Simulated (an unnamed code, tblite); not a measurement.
**The cluster In₃N₄−: a ladder of methods and basis sets**

The task here is to estimate one member of a computed series from the others.

The runs use the unnamed code, Gaussian basis; as each input shows.

Plan: GFN1-xTB, GFN2-xTB, PBE-D4/def2-TZVPD, r2SCAN-D4/def2-TZVPD, PBE-QIDH/def2-TZVPD, CAM-B3LYP-D4/def2-TZVPD, PBE-D4/def2-SVPD, PBE0-D4/def2-SVPD, CCSD(T)/def2-SVPD, MP2/def2-TZVPD, RPA/def2-TZVPD.

4 further runs of the same task are left out: 4 set aside as unsound or not needed.

### The structure

The geometry is that of the singlet, from an earlier relaxation (B3LYP-D4/def2-SVPD). At that level it is the lowest of the isomers that a small search found.

7 atoms, charge -1, spin multiplicity 1.

Bond lengths: In1–N6 2.307 Å, In1–N7 2.307 Å, In2–N5 2.307 Å, In2–N7 2.307 Å, In3–N5 2.307 Å, In3–N6 2.307 Å, N4–N5 1.328 Å, N4–N6 1.328 Å, N4–N7 1.328 Å. Angles: N6–In1–N7 59.8°, N5–In2–N7 59.8°, N5–In3–N6 59.8°, N5–N4–N6 120.0°, N5–N4–N7 120.0°, N6–N4–N7 120.0°, In2–N5–In3 179.6°, In2–N5–N4 90.1°, In3–N5–N4 90.1°, In1–N6–In3 179.6°, In1–N6–N4 90.1°, In3–N6–N4 90.1°, In1–N7–In2 179.6°, In1–N7–N4 90.1°, In2–N7–N4 90.1°.

In takes a core potential in the def2 sets. No spin-orbit coupling is included. The ion is computed in the gas phase, without counter-ions or solvent.

PBE0-D4/def2-TZVPD was run before; its log isn't repeated, and its numbers join the tables.

The first run:

Tight binding, by tblite at 300 K electronic temperature and without a spin-polarisation term:

```python
tblite.interface.Calculator('GFN1-xTB', numbers, positions, charge=-1, uhf=0).singlepoint()
```

Tight binding, by tblite at 300 K electronic temperature and without a spin-polarisation term:

```python
tblite.interface.Calculator('GFN2-xTB', numbers, positions, charge=-1, uhf=0).singlepoint()
```

start.molden holds the orbitals of an earlier run on this state, given as this run's starting guess.

in.yaml reads:

```yaml
crystal:
  periodic: [false, false, false]
  atoms:
    - {symbol: In, position_ang: [-0.310665, -1.818808, 1.921143]}
    - {symbol: In, position_ang: [-1.570693, -0.053098, -2.150900]}
    - {symbol: In, position_ang: [1.887783, 1.865839, 0.225348]}
    - {symbol: N, position_ang: [-0.001456, 0.001412, 0.000976]}
    - {symbol: N, position_ang: [0.154266, 0.907141, -0.957206]}
    - {symbol: N, position_ang: [0.782275, 0.026959, 1.072469]}
    - {symbol: N, position_ang: [-0.941501, -0.929445, -0.111829]}
basis:
  gaussian: {orbitals: def2-TZVPD, initial_orbitals: start.molden}
total_charge: -1
hamiltonian: {xc: pbe, dispersion: d4}
scf: {omitted_lower_state_checks: [starts]}
output: {orbitals: {seedname: orbitals}}
```

On the command line:

```
> dft run in.yaml --threads 4 --pin off --events-out ev --progress --plain --max-ram 8704MiB
```

Steps of the session up to this table: PBE-D4/def2-TZVPD; r2SCAN-D4/def2-TZVPD; PBE-QIDH/def2-TZVPD; CAM-B3LYP-D4/def2-TZVPD; PBE-D4/def2-SVPD; PBE0-D4/def2-SVPD; CCSD(T)/def2-SVPD; MP2/def2-TZVPD; RPA/def2-TZVPD.

One of the session's tables, all rows but one given; the rest of the session is left out.

It belongs to the step «Levels side by side». 

| level | HOMO (eV) | LUMO (eV) | gap (eV) |
| --- | --- | --- | --- |
| PBE-D4/def2-SVPD | ? | ? | ? |
| PBE-D4/def2-TZVPD | -0.80 | 1.12 | 1.93 |
| r2SCAN-D4/def2-TZVPD | -0.97 | 1.27 | 2.25 |
| PBE0-D4/def2-SVPD | -1.66 | 1.83 | 3.49 |
| PBE0-D4/def2-TZVPD | -1.62 | 1.75 | 3.38 |
| CAM-B3LYP-D4/def2-TZVPD | -2.71 | 2.50 | 5.21 |

Estimate the missing values for PBE-D4/def2-SVPD.

The run gave: HOMO (eV): -0.83; LUMO (eV): 1.17; gap (eV): 2.00. In the column «HOMO (eV)» it lies between r2SCAN-D4/def2-TZVPD (-0.97) and PBE-D4/def2-TZVPD (-0.80).

Cost: timed runs behind this (inputs of 7 atoms), on Arm Neoverse V2. Among them: PBE0-D4/def2-SVPD single point in the unnamed code, 4 s on 4 threads; PBE-D4/def2-TZVPD single point in the unnamed code, 4.5 s on 4 threads; r2SCAN-D4/def2-TZVPD single point in the unnamed code, 12 s on 4 threads; MP2/def2-TZVPD single point in the unnamed code, 12 s on 4 threads; CCSD(T)/def2-SVPD single point in the unnamed code, 2.1 min on 4 threads. The hosts were shared, and the unnamed code was a development build.
